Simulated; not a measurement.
# NbRh: one candidate structure, part 4 of 4

Where does NbRh go from the start given, hexagonal BN type (P6_3/mmc, No. 194)?

DFT PBE, scalar-relativistic, plane waves, PAW.

## (5) Relaxing cell and atoms

input.yaml reads:

```yaml
crystal:
  lattice:
    - [4.3761736581, 0.0, 0.0]
    - [-2.1880868291, 3.7898775593, 0.0]
    - [0.0, 0.0, 5.1492505761]
  atoms:
    - { symbol: Nb, position: [0.3333333333, 0.6666666667, 0.25] }
    - { symbol: Nb, position: [0.6666666667, 0.3333333333, 0.75] }
    - { symbol: Rh, position: [0.3333333333, 0.6666666667, 0.75] }
    - { symbol: Rh, position: [0.6666666667, 0.3333333333, 0.25] }
basis:
  ecutwfc: 420
kpoints:
  mp_grid: { grid: [12, 12, 10] }
hamiltonian:
  xc: pbe
scf:
  occupations: { method: gaussian, width: 0.1 }
output:
  forces: true
  stress: true
  eigenvalues: true
relax:
  adjacent_minimum: "off"
  f_tol: 0.01
  max_steps: 80
  cell: { stress_tol: 0.05 }
```

Launch:

```console
> dft run input.yaml --threads 1 --pin off --max-ram 2560MiB --backend cpu --events-out ev --progress --plain --runs-dir out
```

The program printed:

```text
Warning: RAYON_NUM_THREADS=1 ignored (pool sized by the plan → 1); use --threads N
Engine: dft, aarch64-unknown-linux-gnu
Pseudopotentials: kind: paw
Pseudopotential: Nb, paw, valence charge 13, recommended cutoff 420 eV (normal), Nb.paw
Pseudopotential: Rh, paw, valence charge 17, recommended cutoff 420 eV (normal), Rh.paw
Functional definition: PBE
  parameter kappa = 0.804
  parameter beta = 0.06672455060314922
  exchange = pbe_x(kappa = kappa, mu = beta*pi^2/3)
  correlation = pbe_c(beta = beta)
Crystal: 4 atoms, lattice volume = 85.401 Å³
Basis set: ecut = 420 eV, 1691 PW (Γ), exchange–correlation on 60×60×72 points (8 copies of the dense FFT grid, shifted against one another)
Bands: 36, of which v1, the nominal top of the filled ones, is band 30 counted from 1 (29 counted from 0)
Symmetry: 24 space group operations
Space group: P63/mmc (ITA 194), of the structure as read, at distance tolerance 4.4e-5 Å
k-points: 114 of 1440
Non-local potential: Nb, projectors of the file, l = 0: 3, l = 1: 2, l = 2: 2, l = 3: 1
Non-local potential: Rh, projectors of the file, l = 0: 3, l = 1: 2, l = 2: 2, l = 3: 1
PAW form: soft (Blöchl's): semilocal exchange-correlation on the pseudo side does not see the compensation charge
PAW one-centre angular grid: Nb, 590 points (default); XC on 64 Gauss nodes
PAW one-centre angular grid: Rh, 590 points (default); XC on 64 Gauss nodes
Initial density: superposition of atomic densities (neutral atoms: chi_scale 0, normalization atom), corrected by the library's trained network
Initial wavefunctions: pseudopotential atomic-orbital guess
Functional: x = pbe(κ = 0.804, μ = 0.2195149727645171), c = pbe(β = 0.06672455060314922)
SCF iter   1: F=—  HF=-21908.850798 eV  |F-HF|=—  |Δ(HF+E_count)|=         —  Δρ=6.02e-3  dr2=1.74e-2  ethr=1.77e-3  ⟨swp⟩=5.0  Hψ=14233  notcnv=0
preconditioner: auto → LDOS  [metal: Δε(μ)=0.002 eV  Ē_g=4.250 eV  σ=0.100 eV  W_gap=0.01  n_scr=22 (ndim 8)  ℏωp=21.3 eV  f_vac=0.030  D(μ)=3.87/eV (n_scr^D=22)  β→1.0]
SCF iter   2: F=—  HF=-21908.851296 eV  |F-HF|=—  |Δ(HF+E_count)|=   4.98e-4  Δρ=3.16e-3  dr2=8.37e-3  ethr=2.90e-5  ⟨swp⟩=2.1  Hψ=8231  notcnv=0
SCF iter   3: F=—  HF=-21908.850269 eV  |F-HF|=—  |Δ(HF+E_count)|=   1.03e-3  Δρ=7.57e-4  dr2=5.18e-4  ethr=1.39e-5  ⟨swp⟩=2.1  Hψ=5711  notcnv=0
SCF iter   4: F=—  HF=-21908.850265 eV  |F-HF|=—  |Δ(HF+E_count)|=   3.74e-6  Δρ=2.71e-4  dr2=5.25e-5  ethr=8.63e-7  ⟨swp⟩=2.0  Hψ=5637  notcnv=0
SCF iter   5: F=—  HF=-21908.850281 eV  |F-HF|=—  |Δ(HF+E_count)|=   1.59e-5  Δρ=4.59e-5  dr2=1.80e-6  ethr=8.75e-8  ⟨swp⟩=2.1  Hψ=5711  notcnv=0
SCF iter   6: F=-21908.850282 eV  HF=-21908.850282 eV  |F-HF|=3.79e-9  |Δ(HF+E_count)|=   9.42e-7  Δρ=6.43e-6  dr2=3.38e-8  ethr=1.67e-10  ⟨swp⟩=5.2  Hψ=18798  notcnv=0
SCF 1 converged in 6 iterations: F = -21908.850282 eV  dr2 = 3.38e-8
relax step   1: F+E_penalty+E_count = -21908.85028190 eV  Δ(F+E_penalty+E_count) = +0.000e0 eV  max|allowed force component| = 1.388e-16 eV/Å  Δτ_max = 0.0000 Å  P = -0.140 GPa  Ω = 85.401 Å³  (6 SCF iters, dr2 threshold 1.00e-7 eV, accepted)
Crystal: 4 atoms, lattice volume = 85.285 Å³
Initial density: handed on by an earlier stage of this run
Initial wavefunctions: those handed on with the density
iter 1 solved again at ethr=4.52e-7 eV; its pass at ethr=3.10e-3 eV (dr2=2.71e-4 eV) is discarded
SCF iter   1: F=—  HF=-21908.854870 eV  |F-HF|=—  |Δ(HF+E_count)|=         —  Δρ=7.69e-4  dr2=3.09e-4  ethr=4.52e-7  ⟨swp⟩=2.5  Hψ=21872  notcnv=0
preconditioner: auto → LDOS  [metal: Δε(μ)=0.004 eV  Ē_g=4.266 eV  σ=0.100 eV  W_gap=0.02  n_scr=22 (ndim 8)  ℏωp=21.3 eV  f_vac=0.027  D(μ)=3.71/eV (n_scr^D=22)  β→1.0]
SCF iter   2: F=—  HF=-21908.854830 eV  |F-HF|=—  |Δ(HF+E_count)|=   4.02e-5  Δρ=3.99e-4  dr2=1.06e-4  ethr=4.52e-7  ⟨swp⟩=2.0  Hψ=6886  notcnv=0
SCF iter   3: F=—  HF=-21908.854818 eV  |F-HF|=—  |Δ(HF+E_count)|=   1.13e-5  Δρ=9.47e-5  dr2=6.75e-6  ethr=1.76e-7  ⟨swp⟩=2.0  Hψ=5660  notcnv=0
SCF iter   4: F=—  HF=-21908.854818 eV  |F-HF|=—  |Δ(HF+E_count)|=   9.70e-8  Δρ=2.77e-5  dr2=4.18e-7  ethr=1.12e-8  ⟨swp⟩=2.0  Hψ=5517  notcnv=0
SCF iter   5: F=-21908.854819 eV  HF=-21908.854819 eV  |F-HF|=9.29e-9  |Δ(HF+E_count)|=   5.83e-8  Δρ=6.50e-6  dr2=1.55e-8  ethr=6.67e-10  ⟨swp⟩=4.0  Hψ=13077  notcnv=0
SCF 2 converged in 5 iterations: F = -21908.854819 eV  dr2 = 1.55e-8
relax step   2: F+E_penalty+E_count = -21908.85481855 eV  Δ(F+E_penalty+E_count) = -4.537e-3 eV  max|allowed force component| = 2.498e-16 eV/Å  Δτ_max = 0.0000 Å  P = +0.164 GPa  Ω = 85.285 Å³  energy of the carried Pulay correction = +4.322e-5 eV  (5 SCF iters, dr2 threshold 4.00e-7 eV, accepted)
Crystal: 4 atoms, lattice volume = 85.673 Å³
iter 1 solved again at ethr=9.12e-7 eV; its pass at ethr=3.10e-3 eV (dr2=5.47e-4 eV) is discarded
SCF iter   1: F=—  HF=-21908.855034 eV  |F-HF|=—  |Δ(HF+E_count)|=         —  Δρ=7.18e-4  dr2=5.10e-4  ethr=9.12e-7  ⟨swp⟩=3.0  Hψ=19976  notcnv=0
preconditioner: auto → LDOS  [metal: Δε(μ)=0.005 eV  Ē_g=4.256 eV  σ=0.100 eV  W_gap=0.03  n_scr=22 (ndim 8)  ℏωp=21.2 eV  f_vac=0.030  D(μ)=3.66/eV (n_scr^D=22)  β→1.0]
SCF iter   2: F=—  HF=-21908.855000 eV  |F-HF|=—  |Δ(HF+E_count)|=   3.41e-5  Δρ=4.75e-4  dr2=2.28e-4  ethr=8.49e-7  ⟨swp⟩=2.0  Hψ=5669  notcnv=0
SCF iter   3: F=—  HF=-21908.854986 eV  |F-HF|=—  |Δ(HF+E_count)|=   1.42e-5  Δρ=1.01e-4  dr2=8.80e-6  ethr=3.81e-7  ⟨swp⟩=2.0  Hψ=5423  notcnv=0
SCF iter   4: F=-21908.854985 eV  HF=-21908.854985 eV  |F-HF|=6.40e-8  |Δ(HF+E_count)|=   4.95e-7  Δρ=1.87e-5  dr2=1.54e-7  ethr=6.37e-10  ⟨swp⟩=3.2  Hψ=16455  notcnv=0
SCF 3 converged in 4 iterations: F = -21908.854985 eV  dr2 = 1.54e-7
relax step   3: F+E_penalty+E_count = -21908.85498536 eV  Δ(F+E_penalty+E_count) = -1.668e-4 eV  max|allowed force component| = 1.850e-16 eV/Å  Δτ_max = 0.0000 Å  P = -0.379 GPa  Ω = 85.673 Å³  energy of the carried Pulay correction = -7.426e-5 eV  (4 SCF iters, dr2 threshold 3.82e-7 eV, accepted)
Crystal: 4 atoms, lattice volume = 85.396 Å³
iter 1 solved again at ethr=3.95e-7 eV; its pass at ethr=3.10e-3 eV (dr2=2.37e-4 eV) is discarded
SCF iter   1: F=—  HF=-21908.855388 eV  |F-HF|=—  |Δ(HF+E_count)|=         —  Δρ=4.36e-4  dr2=2.55e-4  ethr=3.95e-7  ⟨swp⟩=2.0  Hψ=18060  notcnv=0
preconditioner: auto → LDOS  [metal: Δε(μ)=0.009 eV  Ē_g=4.265 eV  σ=0.100 eV  W_gap=0.05  n_scr=22 (ndim 8)  ℏωp=21.3 eV  f_vac=0.028  D(μ)=3.65/eV (n_scr^D=22)  β→1.0]
SCF iter   2: F=—  HF=-21908.855391 eV  |F-HF|=—  |Δ(HF+E_count)|=   3.44e-6  Δρ=3.59e-4  dr2=1.42e-4  ethr=3.95e-7  ⟨swp⟩=2.0  Hψ=5687  notcnv=0
SCF iter   3: F=—  HF=-21908.855374 eV  |F-HF|=—  |Δ(HF+E_count)|=   1.72e-5  Δρ=4.25e-5  dr2=1.79e-6  ethr=2.36e-7  ⟨swp⟩=2.0  Hψ=5312  notcnv=0
SCF iter   4: F=-21908.855374 eV  HF=-21908.855374 eV  |F-HF|=2.29e-9  |Δ(HF+E_count)|=   2.40e-7  Δρ=6.01e-6  dr2=3.59e-8  ethr=6.67e-10  ⟨swp⟩=5.0  Hψ=15174  notcnv=0
SCF 4 converged in 4 iterations: F = -21908.855374 eV  dr2 = 3.59e-8
relax step   4: F+E_penalty+E_count = -21908.85537395 eV  Δ(F+E_penalty+E_count) = -3.886e-4 eV  max|allowed force component| = 3.192e-16 eV/Å  Δτ_max = 0.0000 Å  P = +0.055 GPa  Ω = 85.396 Å³  energy of the carried Pulay correction = +1.172e-5 eV  (4 SCF iters, dr2 threshold 4.00e-7 eV, accepted)
Crystal: 4 atoms, lattice volume = 85.426 Å³
iter 1 solved again at ethr=6.81e-9 eV; its pass at ethr=3.10e-3 eV (dr2=4.08e-6 eV) is discarded
SCF iter   1: F=—  HF=-21908.855362 eV  |F-HF|=—  |Δ(HF+E_count)|=         —  Δρ=6.27e-5  dr2=4.18e-6  ethr=6.81e-9  ⟨swp⟩=3.0  Hψ=19547  notcnv=0
preconditioner: auto → LDOS  [metal: Δε(μ)=0.010 eV  Ē_g=4.265 eV  σ=0.100 eV  W_gap=0.05  n_scr=22 (ndim 8)  ℏωp=21.3 eV  f_vac=0.028  D(μ)=3.66/eV (n_scr^D=22)  β→1.0]
SCF iter   2: F=—  HF=-21908.855375 eV  |F-HF|=—  |Δ(HF+E_count)|=   1.37e-5  Δρ=4.92e-5  dr2=2.47e-6  ethr=6.81e-9  ⟨swp⟩=2.0  Hψ=5719  notcnv=0
SCF iter   3: F=—  HF=-21908.855375 eV  |F-HF|=—  |Δ(HF+E_count)|=   3.00e-7  Δρ=6.51e-6  dr2=3.34e-8  ethr=4.12e-9  ⟨swp⟩=2.0  Hψ=5403  notcnv=0
SCF iter   4: F=-21908.855375 eV  HF=-21908.855375 eV  |F-HF|=5.97e-10  |Δ(HF+E_count)|=   2.53e-9  Δρ=1.53e-6  dr2=8.44e-10  ethr=4.74e-11  ⟨swp⟩=4.0  Hψ=12714  notcnv=0
SCF 5 converged in 4 iterations: F = -21908.855375 eV  dr2 = 8.44e-10
relax step   5: F+E_penalty+E_count = -21908.85537503 eV  Δ(F+E_penalty+E_count) = -1.084e-6 eV  max|allowed force component| = 2.591e-16 eV/Å  Δτ_max = 0.0000 Å  P = +0.000 GPa  Ω = 85.426 Å³  energy of the carried Pulay correction = +1.984e-6 eV  (4 SCF iters, dr2 threshold 2.84e-8 eV, accepted)
Initial wavefunctions: pseudopotential atomic-orbital guess (no wavefunctions were taken with the density)
iter 1 solved again at ethr=1.07e-7 eV; its pass at ethr=3.10e-3 eV (dr2=6.44e-5 eV) is discarded
SCF iter   1: F=—  HF=-21908.855351 eV  |F-HF|=—  |Δ(HF+E_count)|=         —  Δρ=2.33e-5  dr2=7.23e-8  ethr=1.07e-7  ⟨swp⟩=3.9  Hψ=26026  notcnv=0
preconditioner: auto → LDOS  [metal: Δε(μ)=0.009 eV  Ē_g=4.265 eV  σ=0.100 eV  W_gap=0.05  n_scr=22 (ndim 8)  ℏωp=21.3 eV  f_vac=0.028  D(μ)=3.66/eV (n_scr^D=22)  β→1.0]
SCF iter   2: F=—  HF=-21908.855363 eV  |F-HF|=—  |Δ(HF+E_count)|=   1.18e-5  Δρ=6.92e-6  dr2=1.57e-8  ethr=1.20e-10  ⟨swp⟩=2.4  Hψ=7679  notcnv=0
SCF iter   3: F=—  HF=-21908.855363 eV  |F-HF|=—  |Δ(HF+E_count)|=   4.41e-9  Δρ=1.06e-6  dr2=5.09e-10  ethr=2.62e-11  ⟨swp⟩=2.0  Hψ=7059  notcnv=0
SCF iter   4: F=—  HF=-21908.855363 eV  |F-HF|=—  |Δ(HF+E_count)|=  2.51e-10  Δρ=4.79e-7  dr2=1.98e-10  ethr=1.00e-12  ⟨swp⟩=2.0  Hψ=6842  notcnv=0
SCF iter   5: F=-21908.855363 eV  HF=-21908.855363 eV  |F-HF|=7.28e-12  |Δ(HF+E_count)|=  1.82e-11  Δρ=1.79e-7  dr2=1.48e-11  ethr=1.00e-12  ⟨swp⟩=3.0  Hψ=13758  notcnv=0
SCF 6 converged in 5 iterations: F = -21908.855363 eV  dr2 = 1.48e-11
relax step   6: F+E_penalty+E_count = -21908.85536292 eV  Δ(F+E_penalty+E_count) = +1.211e-5 eV  max|allowed force component| = 2.498e-16 eV/Å  Δτ_max = 0.0000 Å  P = +0.001 GPa  Ω = 85.426 Å³  stress off target by 2.93e-3 GPa  SCF on the basis re-selected at this cell (its energy is not comparable with the rows above)  (5 SCF iters)
basis re-selected at this cell: Δ(F+E_penalty+E_count) = +1.211e-5 eV, ΔP = +0.000 GPa vs the last step (what re-selecting the basis moved, of the pressure what is left beyond the Pulay correction that the steps carried, after the strain that the cell walked since its last selection, with what the two solves' SCF thresholds leave and, on support functions, any second-order correction that the steps lacked; it is no measure of the basis error at this ecutwfc). This SCF's stress stands 2.93e-3 GPa from its target on what of the cell is left free (relax.cell.stress_tol is 5.00e-2 GPa) and its largest allowed force component is 2.50e-16 eV/Å (relax.f_tol is 1.00e-2 eV/Å): within both
SCF converged after 5 iterations
Free energy (F): -21908.855363 eV
Harris-Foulkes:  -21908.855363 eV  (|F-HF|=7.28e-12)
Internal energy: -21908.837048 eV  (E = F + TS)
E sigma→0 (E₀):  -21908.846205 eV
Entropy (-TS):   -0.018315 eV (-4.579 meV/atom)
Fermi energy:    14.144330 eV
--- Per-component energies (eV) ---
  E_band       = -711.580056
  E_kinetic    = 1933.132680
  E_local      = -6817.600263  (includes V_loc(G=0)·N_el)
  E_nonlocal   = 953.936802
  E_hartree    = 2479.301180
  E_xc         = -791.728630
  E_vxc        = -978.661972  (∫ρ·V_xc dr)
  E_paw        = -13322.584081  (= ΣΔE_a)
  E_vpaw       = -760.991156  (= ΣTr[D̂ρ^β])
  E_aug_tail   = 0.001784  (compensation charges beyond the density's cutoff)
  E_ewald      = -6343.296520
  E_smearing   = -0.018315  (= −TS)
  E_closure    = 0.000000  (closes the sum)
  Σ components = -21908.855363   (vs F -21908.855363, Δ=0.00e0)
--- Forces (eV/Å), atoms counted from 1 ---
  atom   1  Nb     0.00000000     0.00000000     0.00000000
  atom   2  Nb    -0.00000000    -0.00000000     0.00000000
  atom   3  Rh     0.00000000     0.00000000     0.00000000
  atom   4  Rh    -0.00000000    -0.00000000     0.00000000
  max |Σ_I F_I| component: 5.55e-17 eV/Å
--- Stress (GPa, compression-positive) ---
       -0.000514      -0.000000       0.000000
       -0.000000      -0.000514       0.000000
        0.000000       0.000000       0.002928
  P = ⅓ Tr σ = 0.0006 GPa (0.006 kbar)
--- Band table (eV; the first three rows and the last of 114) ---
  k-point 0: bands = ["-64.6307", "-64.6283", "-41.3263", "-41.3128", "-32.6650", "-32.6350", "-32.5495", "-32.5495", "-32.5366", "-32.5366", "-17.5026", "-17.3955", "-17.3689", "-17.3689", "-17.3266", "-17.3266", "8.1911", "9.3934", "9.5889", "9.5889", "10.3873", "11.3727", "11.4367", "11.4367", "11.5395", "11.5395", "11.8202", "11.8202", "13.6678", "13.6678", "14.0059", "14.0059", "14.8851", "15.5106", "15.5106", "16.4597"]
  k-point 1: bands = ["-64.6307", "-64.6284", "-41.3263", "-41.3136", "-32.6625", "-32.6340", "-32.5491", "-32.5491", "-32.5369", "-32.5369", "-17.5057", "-17.4040", "-17.3680", "-17.3680", "-17.3278", "-17.3278", "8.2925", "9.4552", "9.6498", "9.6498", "10.4658", "11.3404", "11.4490", "11.4490", "11.4991", "11.4991", "11.8746", "11.8746", "13.6492", "13.6492", "13.8937", "13.8937", "14.7288", "15.4825", "15.4825", "16.3925"]
  k-point 2: bands = ["-64.6305", "-64.6285", "-41.3265", "-41.3156", "-32.6558", "-32.6315", "-32.5482", "-32.5482", "-32.5378", "-32.5378", "-17.5131", "-17.4268", "-17.3653", "-17.3653", "-17.3311", "-17.3311", "8.5745", "9.6524", "9.8283", "9.8283", "10.5772", "11.3666", "11.4136", "11.4136", "11.4861", "11.4861", "11.9799", "11.9799", "13.5929", "13.5929", "13.6056", "13.6056", "14.2934", "15.4316", "15.4316", "16.2120"]
  k-point 113: bands = ["-64.6293", "-64.6293", "-41.3301", "-41.3301", "-32.6312", "-32.6312", "-32.5460", "-32.5460", "-32.5264", "-32.5264", "-17.5266", "-17.5266", "-17.3549", "-17.3549", "-17.3374", "-17.3374", "9.9492", "9.9492", "10.3994", "10.3994", "10.8889", "10.8889", "10.9937", "10.9937", "11.2817", "11.2817", "12.2505", "12.2505", "13.1986", "13.1986", "14.5562", "14.5562", "14.8836", "14.8836", "16.7490", "16.7490"]
--- Relaxed structure (5 steps of the walk, 5 accepted, 1 SCFs on fresh bases) ---
  F+E_penalty+E_count = -21908.85536292 eV   max|allowed force component| = 2.498e-16 eV/Å   (the final SCF, on the basis selected at the relaxed cell)
  cell:  # Å, volume = 85.4263 Å³
    - [4.396093584222566, 2.89988353479431e-11, 0.0]
    - [-2.198046792136397, 3.8071287213360283, 0.0]
    - [0.0, 0.0, 5.10419597349212]
  atoms:
    - { symbol: Nb, position: [0.33333333333333337, 0.6666666666666665, 0.24999999999999994] }
    - { symbol: Nb, position: [0.6666666666666667, 0.3333333333333333, 0.7499999999999999] }
    - { symbol: Rh, position: [0.33333333333333337, 0.6666666666666665, 0.7499999999999999] }
    - { symbol: Rh, position: [0.6666666666666667, 0.3333333333333333, 0.24999999999999994] }
```

Wall time 97 s (1 thread of Arm Neoverse V2, shared host); peak memory 0.53 GiB.

Step by step:

| step | energy from step 1 (eV/cell) | largest force component (eV/Å) | pressure (GPa) | volume (Å³) |
| --- | --- | --- | --- | --- |
| 1 | 0.0000 | 0.0000 | -0.14 | 85.40 |
| 2 | -0.0045 | 0.0000 | 0.16 | 85.28 |
| 3 | -0.0047 | 0.0000 | -0.38 | 85.67 |
| 4 | -0.0051 | 0.0000 | 0.06 | 85.40 |
| 5 | -0.0051 | 0.0000 | 0.00 | 85.43 |
| 6 | -0.0051 | 0.0000 | 0.00 | 85.43 |

Step 1 is the start. Step 6 repeats the geometry before it on a plane-wave basis chosen anew for that cell, so its energy need not be comparable with the rows above.

|  | before | after | change |
| --- | --- | --- | --- |
| a (Å) | 4.376 | 4.396 | +0.5 % |
| b (Å) | 4.376 | 4.396 | +0.5 % |
| c (Å) | 5.149 | 5.104 | -0.9 % |
| volume (Å³/atom) | 21.35 | 21.36 | 0.0 % |
| shortest distance (Å) | 2.527 | 2.538 | +0.5 % |
| space group (0.01 Å) | P6_3/mmc | P6_3/mmc | same |

Forces and stress were held to the start's 24 operations: a distortion of lower symmetry was not tested.

## (6) Results

The summary covers parts 1 to 4. Changes of volume or cell count from the first structure of part 1.

Formation energies count from the elements, computed with the same settings in runs not shown here.

```
                          quantity                                                                       value
                              cell  a = 4.396 Å, b = 4.396 Å, c = 5.104 Å, α = 90.00°, β = 90.00°, γ = 120.00°
                       space group                                                          P6_3/mmc (No. 194)
                            volume                                                               21.36 Å³/atom
                   gap on the mesh                                                                none (metal)
formation energy from the elements                                                              +0.375 eV/atom
```

What this shows: The space group stayed P6_3/mmc, and from the first guess the volume went from 18.33 to 21.36 Å³/atom. The formation energy of +0.38 eV/atom is positive, so the elements lie lower than this structure; another structure of the compound can lie lower.
